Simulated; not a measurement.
# NbTe4Mo: a closer look at a trial structure, part 3 of 4

This session takes a relaxed cell of NbTe4Mo and sets out to see whether it has a gap, which orbitals make up the states near it and how charge is shared and fit an equation of state.

DFT PBE, scalar-relativistic, plane waves, PAW. Earlier steps stand in the parts before.

### Step 5. Volume × 1.03

Contents of input.yaml:

```yaml
crystal:
  lattice:
    - [3.6592574609, 0.0, 0.0]
    - [-1.8296287305, 3.1690099202, 0.0]
    - [0.0, 0.0, 14.8818074723]
  atoms:
    - { symbol: Nb, position: [0.3333333333, 0.6666666667, 0.0] }
    - { symbol: Te, position: [0.3333333333, 0.6666666667, 0.3789822312] }
    - { symbol: Te, position: [0.6666666667, 0.3333333333, 0.8732772351] }
    - { symbol: Te, position: [0.3333333333, 0.6666666667, 0.6210177688] }
    - { symbol: Te, position: [0.6666666667, 0.3333333333, 0.1267227649] }
    - { symbol: Mo, position: [0.6666666667, 0.3333333333, 0.5] }
basis:
  ecutwfc: 420
kpoints:
  mp_grid: { grid: [12, 12, 4] }
hamiltonian:
  xc: pbe
scf:
  occupations: { method: gaussian, width: 0.1 }
output:
  forces: true
  stress: true
  eigenvalues: true
relax:
  adjacent_minimum: "off"
  f_tol: 0.01
  max_steps: 30
  cell: { stress_tol: 0.1, fix: [volume] }
```

Run with:

```sh
> dft run input.yaml --threads 1 --pin off --max-ram 2560MiB --backend cpu --events-out ev --progress --plain --runs-dir out
```

Standard output:

```text
Warning: RAYON_NUM_THREADS=1 ignored (pool sized by the plan → 1); use --threads N
Engine: dft, aarch64-unknown-linux-gnu
Pseudopotentials: kind: paw
Pseudopotential: Nb, paw, valence charge 13, recommended cutoff 420 eV (normal), Nb.paw
Pseudopotential: Te, paw, valence charge 16, recommended cutoff 420 eV (normal), Te.paw
Pseudopotential: Mo, paw, valence charge 14, recommended cutoff 420 eV (normal), Mo.paw
Functional definition: PBE
  parameter kappa = 0.804
  parameter beta = 0.06672455060314922
  exchange = pbe_x(kappa = kappa, mu = beta*pi^2/3)
  correlation = pbe_c(beta = beta)
Crystal: 6 atoms, lattice volume = 172.573 Å³
Basis set: ecut = 420 eV, 3349 PW (Γ), exchange–correlation on 50×50×200 points (8 copies of the dense FFT grid, shifted against one another)
Bands: 55, of which v1, the nominal top of the filled ones, is band 46 counted from 1 (45 counted from 0)
Symmetry: 12 space group operations
Space group: P-6m2 (ITA 187), of the structure as read, at distance tolerance 5.6e-5 Å
k-points: 57 of 576 (time reversal used)
Non-local potential: Nb, projectors of the file, l = 0: 3, l = 1: 2, l = 2: 2, l = 3: 1
Non-local potential: Te, projectors of the file, l = 0: 2, l = 1: 2, l = 2: 2, l = 3: 2
Non-local potential: Mo, projectors of the file, l = 0: 3, l = 1: 2, l = 2: 2, l = 3: 1
PAW form: soft (Blöchl's): semilocal exchange-correlation on the pseudo side does not see the compensation charge
PAW one-centre angular grid: Nb, 590 points (default); XC on 64 Gauss nodes
PAW one-centre angular grid: Te, 590 points (default); XC on 64 Gauss nodes
PAW one-centre angular grid: Mo, 590 points (default); XC on 64 Gauss nodes
Initial density: superposition of atomic densities (neutral atoms: chi_scale 0, normalization atom), corrected by the library's trained network
Initial wavefunctions: pseudopotential atomic-orbital guess
Functional: x = pbe(κ = 0.804, μ = 0.2195149727645171), c = pbe(β = 0.06672455060314922)
SCF iter   1: F=—  HF=-37430.189095 eV  |F-HF|=—  |Δ(HF+E_count)|=         —  Δρ=4.87e-3  dr2=1.03e-1  ethr=1.77e-3  ⟨swp⟩=7.2  Hψ=12070  notcnv=0
preconditioner: auto → LDOS  [metal: Δε(μ)=0.069 eV  Ē_g=6.833 eV  σ=0.100 eV  W_gap=0.35  n_scr=52 (ndim 8)  ℏωp=16.7 eV  f_vac=0.066  D(μ)=3.77/eV (n_scr^D=14)  β→1.0]
SCF iter   2: F=—  HF=-37430.209174 eV  |F-HF|=—  |Δ(HF+E_count)|=   2.01e-2  Δρ=5.70e-3  dr2=2.27e-1  ethr=1.13e-4  ⟨swp⟩=2.0  Hψ=4744  notcnv=0  defer=75
SCF iter   3: F=—  HF=-37430.203371 eV  |F-HF|=—  |Δ(HF+E_count)|=   5.80e-3  Δρ=4.63e-3  dr2=1.22e-1  ethr=1.13e-4  ⟨swp⟩=2.0  Hψ=4249  notcnv=0  defer=75
SCF iter   4: F=—  HF=-37430.192897 eV  |F-HF|=—  |Δ(HF+E_count)|=   1.05e-2  Δρ=1.95e-3  dr2=2.57e-2  ethr=1.13e-4  ⟨swp⟩=1.1  Hψ=3552  notcnv=0  defer=47
SCF iter   5: F=—  HF=-37430.190774 eV  |F-HF|=—  |Δ(HF+E_count)|=   2.12e-3  Δρ=6.24e-4  dr2=1.85e-3  ethr=2.83e-5  ⟨swp⟩=1.9  Hψ=3224  notcnv=0  defer=47
SCF iter   6: F=—  HF=-37430.190609 eV  |F-HF|=—  |Δ(HF+E_count)|=   1.66e-4  Δρ=1.31e-4  dr2=1.29e-4  ethr=2.03e-6  ⟨swp⟩=2.0  Hψ=3789  notcnv=0  defer=46
SCF iter   7: F=—  HF=-37430.190597 eV  |F-HF|=—  |Δ(HF+E_count)|=   1.18e-5  Δρ=3.15e-5  dr2=2.20e-6  ethr=1.41e-7  ⟨swp⟩=2.0  Hψ=5255  notcnv=0  defer=46
SCF iter   8: F=—  HF=-37430.190616 eV  |F-HF|=—  |Δ(HF+E_count)|=   1.97e-5  Δρ=9.25e-6  dr2=2.85e-7  ethr=2.42e-9  ⟨swp⟩=2.0  Hψ=4759  notcnv=0  defer=46
SCF iter   9: F=-37430.190616 eV  HF=-37430.190616 eV  |F-HF|=4.49e-9  |Δ(HF+E_count)|=   4.37e-8  Δρ=2.89e-6  dr2=1.48e-8  ethr=1.10e-10  ⟨swp⟩=11.3  Hψ=13016  notcnv=0
SCF 1 converged in 9 iterations: F = -37430.190616 eV  dr2 = 1.48e-8
relax step   1: F+E_penalty+E_count = -37430.19061649 eV  Δ(F+E_penalty+E_count) = +0.000e0 eV  max|allowed force component| = 3.707e-1 eV/Å  Δτ_max = 0.0000 Å  P = -2.236 GPa  Ω = 172.573 Å³  fix = [volume]  reactions: volume -2.236 GPa  (9 SCF iters, dr2 threshold 1.00e-7 eV, accepted)
Basis set: ecut = 420 eV, 3315 PW (Γ), exchange–correlation on 50×50×200 points (8 copies of the dense FFT grid, shifted against one another)
Initial density: handed on by an earlier stage of this run
Initial wavefunctions: those handed on with the density
iter 1 solved again at ethr=1.75e-4 eV; its pass at ethr=3.10e-3 eV (dr2=1.59e-1 eV) is discarded
SCF iter   1: F=—  HF=-37430.129154 eV  |F-HF|=—  |Δ(HF+E_count)|=         —  Δρ=7.23e-3  dr2=1.82e-1  ethr=1.75e-4  ⟨swp⟩=1.2  Hψ=14613  notcnv=0
eigensolver tolerance schedule calibrated: the retry pair's looser diagonalisation under-reported the residual by θ = 0.13 (0.10/decade); ethr = c·dr2/N_el runs at the constant in force after the calibration composes with the one it found (an armed cap, an earlier calibration), c = 9.7e-2
preconditioner: auto → LDOS  [metal: Δε(μ)=0.015 eV  Ē_g=7.069 eV  σ=0.100 eV  W_gap=0.09  n_scr=52 (ndim 8)  ℏωp=16.7 eV  f_vac=0.124  D(μ)=3.96/eV (n_scr^D=14)  β→1.0]
SCF iter   2: F=—  HF=-37430.150539 eV  |F-HF|=—  |Δ(HF+E_count)|=   2.14e-2  Δρ=9.17e-3  dr2=3.07e-1  ethr=1.75e-4  ⟨swp⟩=2.4  Hψ=5994  notcnv=0
SCF iter   3: F=—  HF=-37430.104927 eV  |F-HF|=—  |Δ(HF+E_count)|=   4.56e-2  Δρ=1.58e-3  dr2=1.21e-2  ethr=1.75e-4  ⟨swp⟩=2.0  Hψ=5025  notcnv=0  defer=57
SCF iter   4: F=—  HF=-37430.104098 eV  |F-HF|=—  |Δ(HF+E_count)|=   8.29e-4  Δρ=9.64e-4  dr2=5.91e-3  ethr=1.29e-5  ⟨swp⟩=2.0  Hψ=5548  notcnv=0  defer=57
SCF iter   5: F=—  HF=-37430.103539 eV  |F-HF|=—  |Δ(HF+E_count)|=   5.58e-4  Δρ=5.35e-4  dr2=1.52e-3  ethr=6.29e-6  ⟨swp⟩=1.9  Hψ=3451  notcnv=0  defer=57
SCF iter   6: F=—  HF=-37430.103423 eV  |F-HF|=—  |Δ(HF+E_count)|=   1.16e-4  Δρ=1.83e-4  dr2=2.04e-4  ethr=1.62e-6  ⟨swp⟩=1.3  Hψ=3068  notcnv=0  defer=57
SCF iter   7: F=—  HF=-37430.103437 eV  |F-HF|=—  |Δ(HF+E_count)|=   1.37e-5  Δρ=4.75e-5  dr2=7.56e-6  ethr=2.17e-7  ⟨swp⟩=1.9  Hψ=3525  notcnv=0  defer=58
SCF iter   8: F=-37430.103437 eV  HF=-37430.103437 eV  |F-HF|=1.29e-7  |Δ(HF+E_count)|=   1.02e-8  Δρ=9.59e-6  dr2=2.80e-7  ethr=6.39e-10  ⟨swp⟩=9.6  Hψ=13833  notcnv=0
SCF 2 converged in 8 iterations: F = -37430.103437 eV  dr2 = 2.80e-7
relax step   2: F+E_penalty+E_count = -37430.10343695 eV  Δ(F+E_penalty+E_count) = +8.718e-2 eV  max|allowed force component| = 1.020e0 eV/Å  Δτ_max = 0.1146 Å  P = +3.077 GPa  Ω = 172.573 Å³  energy of the carried Pulay correction = -4.553e-18 eV  fix = [volume]  (8 SCF iters, dr2 threshold 6.00e-7 eV, rejected (line search))
iter 1 solved again at ethr=6.42e-5 eV; its pass at ethr=3.10e-3 eV (dr2=5.84e-2 eV) is discarded
SCF iter   1: F=—  HF=-37430.230580 eV  |F-HF|=—  |Δ(HF+E_count)|=         —  Δρ=4.44e-3  dr2=5.35e-2  ethr=6.42e-5  ⟨swp⟩=1.0  Hψ=12320  notcnv=0
preconditioner: auto → LDOS  [metal: Δε(μ)=0.065 eV  Ē_g=6.954 eV  σ=0.100 eV  W_gap=0.33  n_scr=52 (ndim 8)  ℏωp=16.7 eV  f_vac=0.088  D(μ)=3.76/eV (n_scr^D=8)  β→1.0]
SCF iter   2: F=—  HF=-37430.262177 eV  |F-HF|=—  |Δ(HF+E_count)|=   3.16e-2  Δρ=8.62e-3  dr2=3.05e-1  ethr=5.88e-5  ⟨swp⟩=2.0  Hψ=6268  notcnv=0  recentre
SCF iter   3: F=—  HF=-37430.228628 eV  |F-HF|=—  |Δ(HF+E_count)|=   3.35e-2  Δρ=3.64e-3  dr2=6.38e-2  ethr=5.88e-5  ⟨swp⟩=2.0  Hψ=6259  notcnv=0  defer=2
SCF iter   4: F=—  HF=-37430.221942 eV  |F-HF|=—  |Δ(HF+E_count)|=   6.69e-3  Δρ=7.32e-4  dr2=1.85e-3  ethr=5.88e-5  ⟨swp⟩=1.5  Hψ=3723  notcnv=0  defer=2
SCF iter   5: F=—  HF=-37430.221855 eV  |F-HF|=—  |Δ(HF+E_count)|=   8.79e-5  Δρ=2.80e-4  dr2=1.60e-4  ethr=2.04e-6  ⟨swp⟩=1.9  Hψ=3341  notcnv=0  defer=2
SCF iter   6: F=—  HF=-37430.221857 eV  |F-HF|=—  |Δ(HF+E_count)|=   2.85e-6  Δρ=9.74e-5  dr2=2.33e-5  ethr=1.76e-7  ⟨swp⟩=2.0  Hψ=3496  notcnv=0  defer=2
SCF iter   7: F=—  HF=-37430.221896 eV  |F-HF|=—  |Δ(HF+E_count)|=   3.86e-5  Δρ=2.80e-5  dr2=1.30e-6  ethr=2.56e-8  ⟨swp⟩=2.0  Hψ=3643  notcnv=0  defer=2
SCF iter   8: F=—  HF=-37430.221902 eV  |F-HF|=—  |Δ(HF+E_count)|=   6.38e-6  Δρ=6.98e-6  dr2=1.94e-7  ethr=1.43e-9  ⟨swp⟩=2.0  Hψ=3976  notcnv=0  defer=2
SCF iter   9: F=—  HF=-37430.221902 eV  |F-HF|=—  |Δ(HF+E_count)|=  7.93e-10  Δρ=1.94e-6  dr2=9.83e-9  ethr=2.14e-10  ⟨swp⟩=2.0  Hψ=3738  notcnv=0  defer=2
SCF iter  10: F=—  HF=-37430.221902 eV  |F-HF|=—  |Δ(HF+E_count)|=   1.23e-9  Δρ=6.41e-7  dr2=7.91e-10  ethr=1.08e-11  ⟨swp⟩=2.0  Hψ=3848  notcnv=0  defer=2
SCF iter  11: F=-37430.221902 eV  HF=-37430.221902 eV  |F-HF|=9.46e-11  |Δ(HF+E_count)|=  1.82e-10  Δρ=2.42e-7  dr2=1.37e-10  ethr=1.00e-12  ⟨swp⟩=10.1  Hψ=12136  notcnv=0
SCF 3 converged in 11 iterations: F = -37430.221902 eV  dr2 = 1.37e-10
relax step   3: F+E_penalty+E_count = -37430.22190248 eV  Δ(F+E_penalty+E_count) = -3.129e-2 eV  max|allowed force component| = 6.787e-2 eV/Å  Δτ_max = 0.0432 Å  P = -0.551 GPa  Ω = 172.573 Å³  fix = [volume]  reactions: volume -0.551 GPa  (11 SCF iters, accepted)
Basis set: ecut = 420 eV, 3327 PW (Γ), exchange–correlation on 50×50×200 points (8 copies of the dense FFT grid, shifted against one another)
iter 1 solved again at ethr=1.87e-6 eV; its pass at ethr=3.10e-3 eV (dr2=1.70e-3 eV) is discarded
SCF iter   1: F=—  HF=-37430.222912 eV  |F-HF|=—  |Δ(HF+E_count)|=         —  Δρ=6.48e-4  dr2=1.64e-3  ethr=1.87e-6  ⟨swp⟩=2.9  Hψ=13680  notcnv=0
preconditioner: auto → LDOS  [metal: Δε(μ)=0.071 eV  Ē_g=6.944 eV  σ=0.100 eV  W_gap=0.35  n_scr=52 (ndim 8)  ℏωp=16.7 eV  f_vac=0.097  D(μ)=3.76/eV (n_scr^D=8)  β→1.0]
SCF iter   2: F=—  HF=-37430.223708 eV  |F-HF|=—  |Δ(HF+E_count)|=   7.97e-4  Δρ=1.32e-3  dr2=8.92e-3  ethr=1.80e-6  ⟨swp⟩=2.0  Hψ=4513  notcnv=0  recentre
SCF iter   3: F=—  HF=-37430.222831 eV  |F-HF|=—  |Δ(HF+E_count)|=   8.77e-4  Δρ=4.93e-4  dr2=1.26e-3  ethr=1.80e-6  ⟨swp⟩=2.0  Hψ=5092  notcnv=0
SCF iter   4: F=—  HF=-37430.222694 eV  |F-HF|=—  |Δ(HF+E_count)|=   1.37e-4  Δρ=9.75e-5  dr2=3.88e-5  ethr=1.39e-6  ⟨swp⟩=2.0  Hψ=3323  notcnv=0
SCF iter   5: F=—  HF=-37430.222742 eV  |F-HF|=—  |Δ(HF+E_count)|=   4.82e-5  Δρ=5.02e-5  dr2=4.84e-6  ethr=4.27e-8  ⟨swp⟩=1.7  Hψ=3300  notcnv=0
SCF iter   6: F=—  HF=-37430.222742 eV  |F-HF|=—  |Δ(HF+E_count)|=   5.87e-8  Δρ=1.40e-5  dr2=3.67e-7  ethr=5.32e-9  ⟨swp⟩=1.8  Hψ=3479  notcnv=0
SCF iter   7: F=-37430.222742 eV  HF=-37430.222742 eV  |F-HF|=4.22e-9  |Δ(HF+E_count)|=   1.98e-8  Δρ=4.06e-6  dr2=1.80e-8  ethr=3.16e-10  ⟨swp⟩=6.4  Hψ=11638  notcnv=0
SCF 4 converged in 7 iterations: F = -37430.222742 eV  dr2 = 1.80e-8
relax step   4: F+E_penalty+E_count = -37430.22274210 eV  Δ(F+E_penalty+E_count) = -8.396e-4 eV  max|allowed force component| = 5.704e-3 eV/Å  Δτ_max = 0.0093 Å  P = -0.199 GPa  Ω = 172.573 Å³  fix = [volume]  reactions: volume -0.199 GPa  (7 SCF iters, dr2 threshold 2.88e-7 eV, accepted)
Basis set: ecut = 420 eV, 3327 PW (Γ), exchange–correlation on 50×50×216 points (8 copies of the dense FFT grid, shifted against one another)
Initial wavefunctions: pseudopotential atomic-orbital guess (no wavefunctions were taken with the density)
iter 1 solved again at ethr=1.73e-7 eV; its pass at ethr=3.10e-3 eV (dr2=1.58e-4 eV) is discarded
SCF iter   1: F=—  HF=-37430.222173 eV  |F-HF|=—  |Δ(HF+E_count)|=         —  Δρ=1.13e-4  dr2=5.65e-7  ethr=1.73e-7  ⟨swp⟩=3.8  Hψ=20197  notcnv=0
preconditioner: auto → LDOS  [metal: Δε(μ)=0.072 eV  Ē_g=6.948 eV  σ=0.100 eV  W_gap=0.35  n_scr=52 (ndim 8)  ℏωp=16.7 eV  f_vac=0.096  D(μ)=3.76/eV (n_scr^D=8)  β→1.0]
SCF iter   2: F=—  HF=-37430.222759 eV  |F-HF|=—  |Δ(HF+E_count)|=   5.86e-4  Δρ=5.19e-6  dr2=1.98e-7  ethr=6.20e-10  ⟨swp⟩=2.4  Hψ=5864  notcnv=0
SCF iter   3: F=—  HF=-37430.222760 eV  |F-HF|=—  |Δ(HF+E_count)|=   1.50e-7  Δρ=1.53e-5  dr2=1.77e-6  ethr=2.18e-10  ⟨swp⟩=2.4  Hψ=5662  notcnv=0  recentre
SCF iter   4: F=—  HF=-37430.222759 eV  |F-HF|=—  |Δ(HF+E_count)|=   2.89e-7  Δρ=3.48e-6  dr2=4.14e-8  ethr=2.18e-10  ⟨swp⟩=2.1  Hψ=5346  notcnv=0
SCF iter   5: F=—  HF=-37430.222759 eV  |F-HF|=—  |Δ(HF+E_count)|=   1.24e-7  Δρ=5.86e-7  dr2=6.24e-10  ethr=4.55e-11  ⟨swp⟩=2.0  Hψ=3706  notcnv=0
SCF iter   6: F=-37430.222759 eV  HF=-37430.222759 eV  |F-HF|=2.76e-10  |Δ(HF+E_count)|=   3.38e-9  Δρ=2.27e-7  dr2=1.19e-10  ethr=1.00e-12  ⟨swp⟩=6.6  Hψ=11579  notcnv=0
SCF 5 converged in 6 iterations: F = -37430.222759 eV  dr2 = 1.19e-10
relax step   5: F+E_penalty+E_count = -37430.22275943 eV  Δ(F+E_penalty+E_count) = -1.733e-5 eV  max|allowed force component| = 5.699e-3 eV/Å  Δτ_max = 0.0000 Å  P = -0.199 GPa  Ω = 172.573 Å³  fix = [volume]  reactions: volume -0.199 GPa  stress off target by 5.12e-3 GPa on what of the cell is left free  SCF on the basis re-selected at this cell (its energy is not comparable with the rows above)  (6 SCF iters)
basis re-selected at this cell: Δ(F+E_penalty+E_count) = -1.733e-5 eV, ΔP = +0.000 GPa vs the last step (what re-selecting the basis moved, of the pressure what is left beyond the Pulay correction that the steps carried, after the strain that the cell walked since its last selection, with what the two solves' SCF thresholds leave and, on support functions, any second-order correction that the steps lacked; it is no measure of the basis error at this ecutwfc). The dense FFT grid was sized anew with the basis: this SCF ran on 25×25×108 points, the steps before it on 25×25×100, so part of this shift can come from that change (see relax.cell in the input reference). This SCF's stress stands 5.12e-3 GPa from its target on what of the cell is left free (relax.cell.stress_tol is 1.00e-1 GPa) and its largest allowed force component is 5.70e-3 eV/Å (relax.f_tol is 1.00e-2 eV/Å): within both
SCF converged after 6 iterations
Free energy (F): -37430.222759 eV
Harris-Foulkes:  -37430.222759 eV  (|F-HF|=2.76e-10)
Internal energy: -37430.203971 eV  (E = F + TS)
E sigma→0 (E₀):  -37430.213365 eV
Entropy (-TS):   -0.018788 eV (-3.131 meV/atom)
Fermi energy:    10.165584 eV
--- Per-component energies (eV) ---
  E_band       = -1310.360398
  E_kinetic    = 1556.296086
  E_local      = -8635.692825  (includes V_loc(G=0)·N_el)
  E_nonlocal   = -976.578163
  E_hartree    = 4688.146985
  E_xc         = -855.299139
  E_vxc        = -857.417944  (∫ρ·V_xc dr)
  E_paw        = -24925.544320  (= ΣΔE_a)
  E_vpaw       = -1773.260742  (= ΣTr[D̂ρ^β])
  E_aug_tail   = -0.000719  (compensation charges beyond the density's cutoff)
  E_ewald      = -8281.531876
  E_smearing   = -0.018788  (= −TS)
  E_closure    = 0.000000  (closes the sum)
  Σ components = -37430.222759   (vs F -37430.222759, Δ=0.00e0)
--- Forces (eV/Å), atoms counted from 1 ---
  atom   1  Nb    -0.00000000    -0.00000000     0.00000000
  atom   2  Te     0.00000000    -0.00000000    -0.00569896
  atom   3  Te    -0.00000000     0.00000000    -0.00235577
  atom   4  Te     0.00000000    -0.00000000     0.00569896
  atom   5  Te    -0.00000000     0.00000000     0.00235577
  atom   6  Mo    -0.00000000     0.00000000    -0.00000000
  max |Σ_I F_I| component: 3.24e-17 eV/Å
--- Stress (GPa, compression-positive) ---
       -0.201372       0.000000      -0.000000
        0.000000      -0.201372       0.000000
       -0.000000       0.000000      -0.193698
  P = ⅓ Tr σ = -0.1988 GPa (-1.988 kbar)
--- Band table (eV; the first three rows and the last of 57) ---
  k-point 0: bands = ["-50.7322", "-44.7285", "-26.4811", "-26.4811", "-26.4701", "-26.4701", "-26.4192", "-26.4192", "-26.4087", "-26.4087", "-26.3961", "-26.3863", "-26.1232", "-26.1232", "-26.1209", "-26.1209", "-26.0746", "-26.0746", "-26.0712", "-26.0712", "-26.0594", "-26.0534", "-24.8384", "-24.7644", "-24.7644", "-20.7965", "-20.7546", "-20.7546", "-2.3570", "-1.9654", "-1.4070", "-1.1003", "5.0153", "5.7499", "7.8115", "8.2532", "8.2532", "8.9818", "8.9818", "9.0283", "9.0283", "9.4662", "9.6278", "9.8357", "9.8357", "10.4691", "12.8404", "12.8404", "13.1165", "13.1165", "13.2392", "13.2392", "13.4721", "13.4721", "15.1711"]
  k-point 1: bands = ["-50.7322", "-44.7285", "-26.4811", "-26.4811", "-26.4701", "-26.4701", "-26.4192", "-26.4192", "-26.4087", "-26.4087", "-26.3961", "-26.3863", "-26.1232", "-26.1232", "-26.1209", "-26.1209", "-26.0746", "-26.0746", "-26.0712", "-26.0712", "-26.0594", "-26.0534", "-24.8384", "-24.7644", "-24.7644", "-20.7965", "-20.7546", "-20.7546", "-2.3545", "-1.9744", "-1.3874", "-1.1140", "5.0828", "5.6295", "8.0199", "8.2532", "8.2532", "8.9815", "8.9815", "9.0287", "9.0287", "9.0543", "9.8356", "9.8356", "9.8761", "10.4701", "12.8401", "12.8401", "13.1152", "13.1152", "13.2430", "13.2430", "13.4698", "13.4698", "15.2982"]
  k-point 2: bands = ["-50.7322", "-44.7285", "-26.4811", "-26.4811", "-26.4701", "-26.4701", "-26.4192", "-26.4192", "-26.4087", "-26.4087", "-26.3961", "-26.3863", "-26.1232", "-26.1232", "-26.1209", "-26.1209", "-26.0746", "-26.0746", "-26.0712", "-26.0712", "-26.0594", "-26.0534", "-24.8384", "-24.7644", "-24.7644", "-20.7965", "-20.7546", "-20.7546", "-2.3519", "-1.9832", "-1.3661", "-1.1296", "5.1919", "5.4727", "8.2532", "8.2532", "8.4689", "8.5374", "8.9812", "8.9812", "9.0290", "9.0290", "9.8356", "9.8356", "9.9833", "10.4713", "12.8397", "12.8397", "13.1140", "13.1140", "13.2469", "13.2469", "13.4674", "13.4674", "15.5499"]
  k-point 56: bands = ["-50.7257", "-44.7164", "-26.4828", "-26.4666", "-26.4617", "-26.4614", "-26.4354", "-26.4239", "-26.4133", "-26.4126", "-26.3912", "-26.3774", "-26.1180", "-26.1134", "-26.1126", "-26.1124", "-26.0812", "-26.0780", "-26.0750", "-26.0746", "-26.0521", "-26.0449", "-24.8523", "-24.8146", "-24.7795", "-20.8736", "-20.8472", "-20.7456", "-0.3766", "-0.0648", "0.0291", "0.1769", "5.7266", "5.8424", "6.1043", "6.2240", "6.4033", "6.7326", "7.0059", "7.1408", "7.5826", "7.5946", "8.3955", "8.6270", "9.9697", "10.6491", "10.8990", "11.9733", "11.9824", "12.3424", "12.5157", "13.2017", "13.6875", "14.3090", "15.0238"]
--- Relaxed structure (4 steps of the walk, 3 accepted, 1 SCFs on fresh bases) ---
  F+E_penalty+E_count = -37430.22275943 eV   max|allowed force component| = 5.699e-3 eV/Å   (the final SCF, on the basis selected at the relaxed cell)
  cell:  # Å, volume = 172.5728 Å³
    - [3.627644400918329, 2.8618138731309386e-11, -5.274299587384345e-36]
    - [-1.8138222004839486, 3.1416322070773446, 5.91867538843326e-34]
    - [-2.1450010535841277e-35, 2.7670513591235246e-33, 15.142312266677004]
  atoms:
    - { symbol: Nb, position: [0.33333333333333326, 0.6666666666666666, -9.713893284388256e-21] }
    - { symbol: Te, position: [0.33333333333333326, 0.6666666666666666, 0.38229465384427613] }
    - { symbol: Te, position: [0.6666666666666666, 0.33333333333333337, 0.8766777895718111] }
    - { symbol: Te, position: [0.33333333333333326, 0.6666666666666666, 0.617705346155724] }
    - { symbol: Te, position: [0.6666666666666666, 0.33333333333333337, 0.12332221042818908] }
    - { symbol: Mo, position: [0.6666666666666666, 0.33333333333333337, 0.5000000000000001] }
```

Wall time 5.6 min (1 thread of Arm Neoverse V1, shared host); peak memory 0.68 GiB.

Relaxation path:

| step | E - E(step 1) (eV/cell) | largest force component (eV/Å) | pressure (GPa) | volume (Å³) |
| --- | --- | --- | --- | --- |
| 1 | 0.0000 | 0.3707 | -2.24 | 172.57 |
| 2 | 0.0872 | 1.0196 | 3.08 | 172.57 |
| 3 | -0.0313 | 0.0679 | -0.55 | 172.57 |
| 4 | -0.0321 | 0.0057 | -0.20 | 172.57 |
| 5 | -0.0321 | 0.0057 | -0.20 | 172.57 |

Step 1 is the start. Step 5 repeats the geometry before it on a plane-wave basis chosen anew for that cell, so its energy need not be comparable with the rows above. Step 2 was tried and not accepted.

|  | before | after | change |
| --- | --- | --- | --- |
| a (Å) | 3.659 | 3.628 | -0.9 % |
| b (Å) | 3.659 | 3.628 | -0.9 % |
| c (Å) | 14.882 | 15.142 | +1.8 % |
| volume (Å³/atom) | 28.76 | 28.76 | 0.0 % |
| shortest distance (Å) | 2.776 | 2.750 | -0.9 % |
| space group (0.01 Å) | P-6m2 | P-6m2 | same |

Forces and stress were held to the start's 12 operations: a distortion of lower symmetry was not tested.

[end of part 3 of 4]
